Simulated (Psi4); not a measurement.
**Li2F2 ((LiF)2 ring): BP86/def2-TZVPD (sweep point 3)**

What is the vertical ionisation energy of Li2F2 ((LiF)2 ring) at BP86/def2-TZVPD (sweep point 3)? Input form: a Python script.

The calculation is run with Psi4 1.11.

4 further runs of the same task are left out: 4 set aside as unsound or not needed.

## Step 1: The system as given

Li2F2: 4 atoms, total charge 0, spin state singlet. The shape comes from GFN2-xTB, which is rough for such elements, and wasn't checked as a minimum.

Bond lengths: Li1–F2 1.697 Å, F2–Li3 1.701 Å, Li1–F4 1.699 Å, Li3–F4 1.698 Å. Angles: Li1–F2–Li3 84.9°, F2–Li1–F4 95.2°, F2–Li3–F4 95.1°, Li1–F4–Li3 84.9°.

## Step 2: A single-point energy at BP86/def2-TZVPD (sweep point 3)

job.py

```python
import psi4

psi4.set_memory(1600000000)
psi4.set_num_threads(1)
psi4.set_output_file('f2li2.out', False)

geom = psi4.geometry("""
0 1
Li     0.729080     0.639270     0.610580
F      0.170410     0.752760    -0.987960
Li    -0.729130    -0.640270    -0.610820
F     -0.170350    -0.751760     0.988200
units angstrom
symmetry c1
""")

psi4.set_options({
    'basis': 'def2-TZVPD',
    'puream': True,
    'scf_type': 'pk',
    'dft_radial_points': 99,
    'dft_spherical_points': 590,
    'd_convergence': 0.0001,
    'e_convergence': 0.0001,
})

E, wfn = psi4.energy('bp86', molecule=geom, return_wfn=True)
print(f'total energy {E:.8f} hartree = {E * 27.211386:.5f} eV')
```

On the command line:

```console
python job.py
```

f2li2.out:

```text
[...]
  Running in c1 symmetry.
[...]
  Nuclear repulsion =   52.822149332621052
[...]
  Multiplicity = 1
[...]
  Nalpha       = 12
  Nbeta        = 12
[...]
    Number of basis functions: 114
[...]
   @RKS iter   1:  -214.68291027544939   -5.55038e-01   8.86031e-03 DIIS/ADIIS
[...]
   @RKS iter   6:  -215.01522596525794   -1.25663e-05   4.33196e-05 DIIS
[...]
    Orbital Energies [Eh]
    ---------------------
    Doubly Occupied:
       1A    -24.152696     2A    -24.152669     3A     -1.820028
       4A     -1.817333     5A     -0.948416     6A     -0.941757
       7A     -0.296270     8A     -0.285983     9A     -0.277367
      10A     -0.275986    11A     -0.255442    12A     -0.247341
[...]
  @RKS Final Energy:  -215.01522596525794
   => Energetics <=
    Nuclear Repulsion Energy =             52.8221493326210521
    One-Electron Energy =                -406.9049171522601682
    Two-Electron Energy =                 163.9468096151946952
    DFT Exchange-Correlation Energy =     -24.8792677608135300
    Empirical Dispersion Energy =           0.0000000000000000
    VV10 Nonlocal Energy =                  0.0000000000000000
    Total Energy =                       -215.0152259652579403
[...]
 Multipole Moments:
 ------------------------------------------------------------------------------------
     Multipole            Electronic (a.u.)      Nuclear  (a.u.)        Total (a.u.)
 ------------------------------------------------------------------------------------
 L = 1.  Multiply by 2.5417464519 to convert [e a0] to [Debye]
 Dipole X            :         -0.0004939            0.0000491           -0.0004447
 Dipole Y            :         -0.0039339            0.0008933           -0.0030406
 Dipole Z            :         -0.0008150            0.0002144           -0.0006006
 Magnitude           :                                                    0.0031311
[...]
```

On the terminal:

```text
total energy -215.01522597 hartree = -5850.86231 eV
```

It took 5.1 s on 1 thread of AMD EPYC 9R45 (Zen 5), shared host; peak memory 0.65 GiB.

## Step 3: The doublet cation, same level

run.py

```python
import psi4

psi4.set_memory('1600 MB')
psi4.set_num_threads(1)
psi4.set_output_file('f2li2.out', False)

molecule = psi4.geometry("""
1 2
Li     0.729080     0.639270     0.610580
F      0.170410     0.752760    -0.987960
Li    -0.729130    -0.640270    -0.610820
F     -0.170350    -0.751760     0.988200
units angstrom
symmetry c1
""")

psi4.set_options({
    'basis': 'def2-TZVPD',
    'reference': 'uks',
    'puream': True,
    'scf_type': 'pk',
    'dft_radial_points': 99,
    'dft_spherical_points': 590,
    'd_convergence': 0.0001,
    'e_convergence': 0.0001,
    'maxiter': 150,
})

E = psi4.energy('bp86')
print('E =', round(E, 9))
```

On the command line:

```console
python run.py
```

f2li2.out:

```text
[...]
  Running in c1 symmetry.
[...]
  Nuclear repulsion =   52.822149332621052
[...]
  Multiplicity = 2
[...]
  Nalpha       = 12
  Nbeta        = 11
[...]
    Number of basis functions: 114
[...]
   @UKS iter   1:  -214.51450699547394   -3.86634e-01   4.73452e-03 DIIS/ADIIS
[...]
   @UKS iter  15:  -214.60175018760597   -1.96650e-06   5.91259e-06 DIIS
[...]
   @S^2 Observed:                7.527975523E-01
[...]
    Orbital Energies [Eh]
    ---------------------
    Alpha Occupied:
       1A    -24.536155     2A    -24.536058     3A     -2.101601
       4A     -2.098600     5A     -1.316592     6A     -1.310729
       7A     -0.656192     8A     -0.642703     9A     -0.640533
      10A     -0.626938    11A     -0.619782    12A     -0.595689
    Alpha Virtual:
      13A     -0.204898    14A     -0.168805    15A     -0.161950
      16A     -0.132947    17A     -0.105689    18A     -0.099253
      19A     -0.085143    20A     -0.062475    21A     -0.057421
      22A     -0.051699    23A     -0.041027    24A     -0.035969
      25A     -0.032148    26A     -0.031306    27A     -0.005885
[...]
  @UKS Final Energy:  -214.60175018760597
   => Energetics <=
    Nuclear Repulsion Energy =             52.8221493326210521
    One-Electron Energy =                -398.7598666376935626
    Two-Electron Energy =                 155.8574508439270403
    DFT Exchange-Correlation Energy =     -24.5214837264605130
    Empirical Dispersion Energy =           0.0000000000000000
    VV10 Nonlocal Energy =                  0.0000000000000000
    Total Energy =                       -214.6017501876059725
[...]
 Multipole Moments:
 ------------------------------------------------------------------------------------
     Multipole            Electronic (a.u.)      Nuclear  (a.u.)        Total (a.u.)
 ------------------------------------------------------------------------------------
 L = 1.  Multiply by 2.5417464519 to convert [e a0] to [Debye]
 Dipole X            :         -0.0003878            0.0000491           -0.0003387
 Dipole Y            :         -0.0025029            0.0008933           -0.0016096
 Dipole Z            :         -0.0020809            0.0002144           -0.0018665
 Magnitude           :                                                    0.0024878
[...]
```

The script printed:

```text
E = -214.601750188
```

Wall time 13 s (1 thread of AMD EPYC 9R45 (Zen 5), shared host); peak memory 0.66 GiB.

## Step 4: What came out

Level: BP86/def2-TZVPD (sweep point 3).

| quantity | value |
| --- | --- |
| singlet Li2F2: total energy | -215.01523 Eh |
| singlet Li2F2: dipole moment | 0.01 D |
| singlet Li2F2: HOMO energy | -6.73 eV |
| singlet Li2F2: LUMO energy | -0.59 eV |
| singlet Li2F2: HOMO–LUMO gap | 6.14 eV |
| doublet cation: total energy | -214.60175 Eh |
| doublet cation: HOMO energy (highest over α and β) | -15.85 eV |
| doublet cation: LUMO energy (lowest over α and β) | -15.69 eV |
| doublet cation: ⟨S²⟩ | 0.753 |
| vertical ionisation energy (to the doublet cation) | 11.251 eV |

What this shows: The vertical ionisation energy comes to 11.25 eV (259 kcal/mol). The negative HOMO energy of the first species, 6.73 eV, lies 4.52 eV below that difference.
